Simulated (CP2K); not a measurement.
**SnH4 (SMILES [SnH4]) at PM3**

What is the vertical ionisation energy of SnH4 at PM3? 

Program for the calculation: CP2K 2026.2.

8 further runs of the same task are left out: 7 that didn't finish, 1 set aside as unsound or not needed.

## Step 1: The structure to begin with

SnH4 has 5 atoms, charge 0, and is taken as a singlet. SMILES: `[SnH4]`. The coordinates come from a PBE0-D4/def2-TZVP relaxation.

Bond lengths: Sn1–H2 1.704 Å, Sn1–H3 1.704 Å, Sn1–H4 1.704 Å, Sn1–H5 1.704 Å. Angles: H2–Sn1–H3 109.5°, H2–Sn1–H4 109.5°, H2–Sn1–H5 109.5°, H3–Sn1–H4 109.5°, H3–Sn1–H5 109.5°, H4–Sn1–H5 109.5°.

## Step 2: The energy at PM3

Contents of mol.inp:

```
&GLOBAL
   PROJECT mol
   RUN_TYPE ENERGY
   PRINT_LEVEL MEDIUM
&END GLOBAL
&FORCE_EVAL
   METHOD QUICKSTEP
   &DFT
      &QS
         METHOD PM3
         EPS_DEFAULT 1.0E-10
         &SE
            &COULOMB
               CUTOFF [angstrom] 50
               RC_RANGE [angstrom] 0
            &END COULOMB
            &EXCHANGE
               CUTOFF [angstrom] 50
               RC_RANGE [angstrom] 0
            &END EXCHANGE
         &END SE
      &END QS
      ! no periodic images
      &POISSON
         PERIODIC NONE
         POISSON_SOLVER ANALYTIC
      &END POISSON
      ! SCF settings
      &SCF
         SCF_GUESS ATOMIC
         EPS_SCF 1.0E-07
         MAX_SCF 80
         &DIAGONALIZATION
            ALGORITHM STANDARD
         &END DIAGONALIZATION
         &MIXING
            METHOD DIRECT_P_MIXING
            ALPHA 0.4
         &END MIXING
      &END SCF
      &PRINT
         &MOMENTS
            PERIODIC F
            REFERENCE COM
            MAX_MOMENT 1
         &END MOMENTS
         &MO ON
            ENERGIES T
            OCCUPATION_NUMBERS T
            NDIGITS 6
            &EACH
               QS_SCF 0
            &END EACH
            ADD_LAST NUMERIC
         &END MO
         &HIRSHFELD OFF
         &END HIRSHFELD
      &END PRINT
   &END DFT
   &SUBSYS
      ! vacuum box
      &CELL
         ABC 18.4 18.4 18.6
         PERIODIC NONE
      &END CELL
      &COORD
         Sn     0.000030     0.000010     0.000040
         H      0.823920    -0.853480     1.222940
         H     -1.563610     0.403420     0.543140
         H     -0.116810    -0.974610    -1.392490
         H      0.856470     1.424640    -0.373640
      &END COORD
      &TOPOLOGY
         &CENTER_COORDINATES
         &END CENTER_COORDINATES
      &END TOPOLOGY
   &END SUBSYS
&END FORCE_EVAL
```

On the command line:

```bash
OMP_NUM_THREADS=1 cp2k.psmp -i mol.inp > mol.out 2>&1
```

Output:

```text
CP2K| version string:                                       CP2K version 2026.2
[...]
 GLOBAL| Method name                                                        CP2K
[...]
 GLOBAL| Run type                                                         ENERGY
[...]
                             - Atoms:                                          5
[...]
                             - Spherical basis functions:                      8
[...]
 Number of electrons:                                                          8
[...]
     1 P_Mix/Diag. 0.40E+00    0.0     0.79476219        -3.7619117614 -3.76E+00
[...]
    13 DIIS/Diag.  0.44E-07    0.0     0.00000006        -5.2114503066 -4.33E-13
  *** SCF run converged in    13 steps ***
  Core-core repulsion energy [eV]:                            145.30634172021348
  Core Hamiltonian energy [eV]:                              -190.05734957610636
  Two-electron integral energy [eV]:                         -194.11953377365032
  Electronic energy [eV]:                                    -287.11711646293151
  Total energy [eV]:                                         -141.81077474271805
  Atomic reference energy [eV]:                               143.34937659831459
  Heat of formation [kcal/mol]:                                35.48100449638617
[...]
 SE_DIPOLE| Moment [Debye]          0.00003058       0.00001867       0.00004764
 SE_DIPOLE| Derivative [a.u.]       0.00000000       0.00000000       0.00000000
 ENERGY| Total FORCE_EVAL ( QS ) energy [hartree]             -5.211450306616811
[...]
```

Run time: 0.2 s. Hardware: 1 thread of Arm Neoverse V2, shared host.

## Step 3: The doublet cation, same level

Contents of gas.inp:

```
&GLOBAL
  PROJECT gas
  RUN_TYPE ENERGY
  PRINT_LEVEL MEDIUM
&END GLOBAL

&FORCE_EVAL
  METHOD Quickstep
  &DFT
    CHARGE 1
    MULTIPLICITY 2
    LSD T
    # Quickstep
    &QS
      METHOD PM3
      EPS_DEFAULT 1.0E-10
      &SE
        &COULOMB
          CUTOFF [angstrom] 50
          RC_RANGE [angstrom] 0
        &END COULOMB
        &EXCHANGE
          CUTOFF [angstrom] 50
          RC_RANGE [angstrom] 0
        &END EXCHANGE
      &END SE
    &END QS
    &POISSON
      PERIODIC NONE
      POISSON_SOLVER ANALYTIC
    &END POISSON
    &SCF
      SCF_GUESS ATOMIC
      EPS_SCF 1.0E-07
      MAX_SCF 40
      &OT
        MINIMIZER CG
        PRECONDITIONER FULL_SINGLE_INVERSE
      &END OT
      &OUTER_SCF
        EPS_SCF 1.0E-07
        MAX_SCF 10
      &END OUTER_SCF
    &END SCF
    &PRINT
      &MOMENTS
        PERIODIC F
        REFERENCE COM
        MAX_MOMENT 1
      &END MOMENTS
      &MO_CUBES
        NLUMO 3
        NHOMO -1
        WRITE_CUBE F
      &END MO_CUBES
      &HIRSHFELD OFF
      &END HIRSHFELD
    &END PRINT
  &END DFT
  # atoms, cell and kinds
  &SUBSYS
    &CELL
      ABC 18.4 18.4 18.6
      PERIODIC NONE
    &END CELL
    &COORD
      Sn     0.000030     0.000010     0.000040
      H      0.823920    -0.853480     1.222940
      H     -1.563610     0.403420     0.543140
      H     -0.116810    -0.974610    -1.392490
      H      0.856470     1.424640    -0.373640
    &END COORD
    &TOPOLOGY
      &CENTER_COORDINATES
      &END CENTER_COORDINATES
    &END TOPOLOGY
  &END SUBSYS
&END FORCE_EVAL
```

On the command line:

```bash
OMP_NUM_THREADS=1 cp2k.psmp -i gas.inp -o gas.out
```

Output:

```text
CP2K| version string:                                       CP2K version 2026.2
[...]
 GLOBAL| Method name                                                        CP2K
[...]
 GLOBAL| Run type                                                         ENERGY
[...]
                             - Atoms:                                          5
[...]
                             - Spherical basis functions:                      8
[...]
 Number of electrons:                                                          4
[...]
     1 OT CG       0.80E-01    0.0     0.20920285        -3.8424083193 -3.84E+00
[...]
    16 OT CG       0.10E+01    0.0     0.00000004        -4.7617592592 -6.38E-13
  *** SCF run converged in    16 steps ***
  Core-core repulsion energy [eV]:                            145.30634172021348
  Core Hamiltonian energy [eV]:                              -159.80106147411655
  Two-electron integral energy [eV]:                         -230.15867856351426
  Electronic energy [eV]:                                    -274.88040075587367
  Total energy [eV]:                                         -129.57405903566018
  Atomic reference energy [eV]:                               143.34937659831459
  Heat of formation [kcal/mol]:                               317.66639472183954
[...]
 SE_DIPOLE| Moment [Debye]         -0.99794608       1.03200435      -1.47811318
 SE_DIPOLE| Derivative [a.u.]       0.00000000       0.00000000       0.00000000
 *** WARNING in qs_scf_post_se.F:140 :: Printing of MO cube files not ***
 *** implemented for Semi-Empirical method.                           ***
 ENERGY| Total FORCE_EVAL ( QS ) energy [hartree]             -4.761759259238875
[...]
```

Wall time 0.92 s (1 thread of Arm Neoverse V2, shared host).

## Step 4: Summary of results

At PM3:

```
                                          quantity           value
                        singlet SnH4: total energy     -5.21145 Eh
                       singlet SnH4: dipole moment          0.00 D
                         singlet SnH4: HOMO energy       -12.86 eV
                   singlet SnH4: heat of formation   35.5 kcal/mol
                      doublet cation: total energy     -4.76176 Eh
                 doublet cation: heat of formation  317.7 kcal/mol
vertical ionisation energy (to the doublet cation)       12.237 eV
```

What this shows: Removing an electron at fixed nuclei costs 12.24 eV (1181 kJ/mol).
